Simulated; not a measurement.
# ZrH: the cost of one run

Program: an electronic-structure code. Level of theory: DFT PBEsol, scalar-relativistic, plane waves, PAW. These are calculated values, not measurements.

**1. Starting point**

Symmetry: P4_2/mmc, No. 131, tetragonal system. The conventional cell has a = 3.243 Å, b = 3.243 Å, c = 4.948 Å, α = 90.00°, β = 90.00°, γ = 90.00°. Around Zr (site symmetry mmm) lie 4 H at 2.04 Å. Around H (site symmetry -4m2) lie 4 Zr at 2.04 Å.

Structure file:

```cif
data_structure
_symmetry_space_group_name_H-M 'P4_2/mmc'
_symmetry_Int_Tables_number 131
_cell_length_a 3.2428
_cell_length_b 3.2428
_cell_length_c 4.9480
_cell_angle_alpha 90.000
_cell_angle_beta 90.000
_cell_angle_gamma 90.000
_cell_volume 52.03
loop_
_atom_site_label
_atom_site_type_symbol
_atom_site_symmetry_multiplicity
_atom_site_Wyckoff_symbol
_atom_site_fract_x
_atom_site_fract_y
_atom_site_fract_z
_atom_site_occupancy
Zr1 Zr 2 c 0.00000 0.50000 0.00000 1
H1 H 2 e 0.00000 0.00000 0.75000 1
```

The structure comes from the Crystallography Open Database.

**2. Strain and moves within the space group**

The change: strain xx, yy, zz, yz, xz, xy = +1.0, +1.0, -5.0, +0.0, +0.0, +0.0 %.

File input.yaml:

```yaml
crystal:
  lattice:
    - [3.2741170663, 0.0, 0.0]
    - [0.0, 3.2741170663, 0.0]
    - [0.0, 0.0, 4.69891768]
  atoms:
    - { symbol: Zr, position: [0.0, 0.5, 0.0] }
    - { symbol: Zr, position: [0.5, 0.0, 0.5] }
    - { symbol: H, position: [0.0, 0.0, 0.75] }
    - { symbol: H, position: [0.0, 0.0, 0.25] }
basis:
  ecutwfc: 420
kpoints:
  mp_grid: { grid: [14, 14, 8] }
hamiltonian:
  xc: pbesol
scf:
  occupations: { method: gaussian, width: 0.1 }
output:
  forces: true
  stress: true
  eigenvalues: true
  write_density: true
  write_potential: true
  elf: true
  volumetric_format: npy
```

Launch:

```console
$ dft run input.yaml --threads 1 --pin off --max-ram 1331MiB --backend cpu --events-out ev --progress --plain --runs-dir out
```

Q: Estimate wall time and peak memory on 1 thread of an Arm CPU, shared host.

About 13 s, with a peak of 0.39 GiB.
